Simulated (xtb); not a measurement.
# VNH4O3 (SMILES [NH]=[V]([OH])([OH])[OH]): GFN2-xTB

Aim: a geometry optimisation of VNH4O3. 

Program for the calculation: xtb 6.7.1 later snapshot.

4 further runs of the same task are left out: 4 set aside as unsound or not needed.

## Step 1: The molecule

The species is VNH4O3 (9 atoms), meant as a singlet with charge 0. As SMILES, `[NH]=[V]([OH])([OH])[OH]`. All atoms were displaced at random from a relaxed shape. The run starts from this shape.

Bond lengths: N1–V2 1.610 Å, V2–O3 1.760 Å, V2–O4 1.567 Å, V2–O5 1.704 Å, N1–H6 1.058 Å, O3–H7 0.863 Å, O4–H8 0.998 Å, O5–H9 0.944 Å. Angles: N1–V2–O3 101.8°, N1–V2–O4 104.2°, N1–V2–O5 108.0°, O3–V2–O4 114.9°, O3–V2–O5 109.0°, O4–V2–O5 117.4°, V2–N1–H6 175.5°, V2–O3–H7 125.4°, V2–O4–H8 131.8°, V2–O5–H9 138.2°.

## Step 2: A structure relaxation at GFN2-xTB

The input, start.xyz:

```xyz
9

N     -0.23748000     1.13915000    -1.07092000
V     -0.04184000    -0.07086000    -0.02688000
O      1.65494000    -0.47642000    -0.25954000
O     -1.05473000    -1.16337000    -0.51183000
O     -0.25298000     0.55154000     1.54540000
H     -0.31415000     1.89482000    -1.80805000
H      2.12714000    -0.96954000     0.26771000
H     -1.34761000    -2.02606000    -0.10445000
H     -0.63170000     1.31318000     1.95544000
```

Started as:

```bash
$ xtb start.xyz --uhf 0 -o vtight -P 1 > run.log 2> xtb.err
```

Output:

```text
* xtb version 6.7.1
[...]
          :  # basis functions                  30          :
[...]
          :  # electrons                        32          :
[...]
          :  Hamiltonian                  GFN2-xTB          :
[...]
          :  net charge                          0          :
          :  unpaired electrons                  0          :
[...]
   *** convergence criteria satisfied after 18 iterations ***
[...]
   *** GEOMETRY OPTIMIZATION CONVERGED AFTER 50 ITERATIONS ***
[...]
   *** convergence criteria satisfied after 3 iterations ***
[...]
         ::                     SUMMARY                     ::
         :::::::::::::::::::::::::::::::::::::::::::::::::::::
         :: total energy             -19.112026156954 Eh    ::
         :: gradient norm              0.000037868829 Eh/a0 ::
         :: HOMO-LUMO gap              3.773961645542 eV    ::
         ::.................................................::
         :: SCC energy               -19.254132263291 Eh    ::
         :: -> isotropic ES            0.099979176031 Eh    ::
         :: -> anisotropic ES          0.006231350560 Eh    ::
         :: -> anisotropic XC         -0.003398925753 Eh    ::
         :: -> dispersion             -0.004269087280 Eh    ::
         :: repulsion energy           0.142106106337 Eh    ::
         :: add. restraining           0.000000000000 Eh    ::
         :: total charge              -0.000000000000 e     ::
         :::::::::::::::::::::::::::::::::::::::::::::::::::::
[...]
        16        2.0000           -0.3960933             -10.7782 (HOMO)
        17                         -0.2574028              -7.0043 (LUMO)
[...]
     #   Z          covCN         q      C6AA      α(0)
     1   7          1.648    -0.312    28.653     7.896
     2  23          3.073     0.575   137.063    23.275
     3   8          1.543    -0.481    22.576     6.410
     4   8          1.544    -0.479    22.536     6.404
     5   8          1.544    -0.480    22.536     6.404
     6   1          0.861     0.227     0.977     1.548
     7   1          0.865     0.316     0.667     1.279
     8   1          0.811     0.317     0.672     1.287
     9   1          0.811     0.317     0.672     1.287
[...]
molecular dipole:
                 x           y           z       tot (Debye)
 q only:       -0.437       0.208      -0.071
   full:       -0.380      -0.490       0.733       2.440
molecular quadrupole (traceless):
[...]
          | TOTAL ENERGY              -19.112026156954 Eh   |
          | GRADIENT NORM               0.000037868829 Eh/α |
          | HOMO-LUMO GAP               3.773961645542 eV   |
           -------------------------------------------------
[...]
```

Standard error:

```text
normal termination of xtb
```

It also wrote xtbopt.xyz:

```text
9
 energy: -19.112026156954 gnorm: 0.000037868829 xtb: 6.7.1
N           -0.29862749747238        1.03543615251357       -1.08701760466873
V            0.02614522257863       -0.03306167915025        0.04791937931962
O            1.64877720443948       -0.35695175997136       -0.21728156225002
O           -0.89646358920945       -1.37834510879229       -0.18971561211123
O           -0.21005923531714        0.65481053723100        1.52737650461307
H           -0.46712440871012        1.71426101740841       -1.82326665078194
H            2.13344334420144       -0.98277787867280        0.33176918277597
H           -1.56661985171568       -1.85890536728171       -0.67591090811860
H           -0.46788118879485        1.39797408671549        2.07300727122188
```

It took 0.16 s on 1 thread of Arm Neoverse V2, shared host.

Steps, from the record of the run:

| step | energy from the first frame kept (eV) |
| --- | --- |
| 0 | 0.0000 |
| 2 | -0.5100 |
| 4 | -0.5527 |
| 6 | -0.5591 |
| 8 | -0.5631 |
| 10 | -0.5642 |
| 12 | -0.5647 |
| 14 | -0.5652 |
| 16 | -0.5667 |
| 18 | -0.5740 |
| 20 | -0.5950 |
| 22 | -0.6081 |
| 24 | -0.6229 |
| 26 | -0.6355 |
| 28 | -0.6446 |
| 30 | -0.6473 |
| 32 | -0.6498 |
| 34 | -0.6517 |
| 36 | -0.6524 |
| 38 | -0.6529 |
| 40 | -0.6532 |
| 42 | -0.6532 |
| 44 | -0.6532 |
| 46 | -0.6532 |
| 48 | -0.6532 |
| 49 | -0.6532 |

After the run. Bond lengths: N1–V2 1.592 Å, V2–O3 1.676 Å, V2–O4 1.648 Å, V2–O5 1.649 Å, N1–H6 1.016 Å, O3–H7 0.963 Å, O4–H8 0.957 Å, O5–H9 0.957 Å. Angles: N1–V2–O3 102.4°, N1–V2–O4 109.3°, N1–V2–O5 109.3°, O3–V2–O4 111.2°, O3–V2–O5 111.2°, O4–V2–O5 112.9°, V2–N1–H6 177.7°, V2–O3–H7 121.5°, V2–O4–H8 151.0°, V2–O5–H9 150.9°.

## Step 3: Results

At GFN2-xTB:

| quantity | value |
| --- | --- |
| total energy at the end | -19.11203 Eh |
| dipole moment | 2.44 D |
| HOMO energy | -10.78 eV |
| LUMO energy | -7.00 eV |
| HOMO–LUMO gap | 3.77 eV |
| dispersion energy | -11.21 kJ/mol |
| mean polarisability (D4 model) | 55.8 bohr³ |

In words: At the final geometry: Bond lengths: N1–V2 1.592 Å, V2–O3 1.676 Å, V2–O4 1.648 Å, V2–O5 1.649 Å, N1–H6 1.016 Å, O3–H7 0.963 Å, O4–H8 0.957 Å, O5–H9 0.957 Å. Angles: N1–V2–O3 102.4°, N1–V2–O4 109.3°, N1–V2–O5 109.3°, O3–V2–O4 111.2°, O3–V2–O5 111.2°, O4–V2–O5 112.9°, V2–N1–H6 177.7°, V2–O3–H7 121.5°, V2–O4–H8 151.0°, V2–O5–H9 150.9°. The optimisation took 50 steps and changed the energy by -0.653 eV.
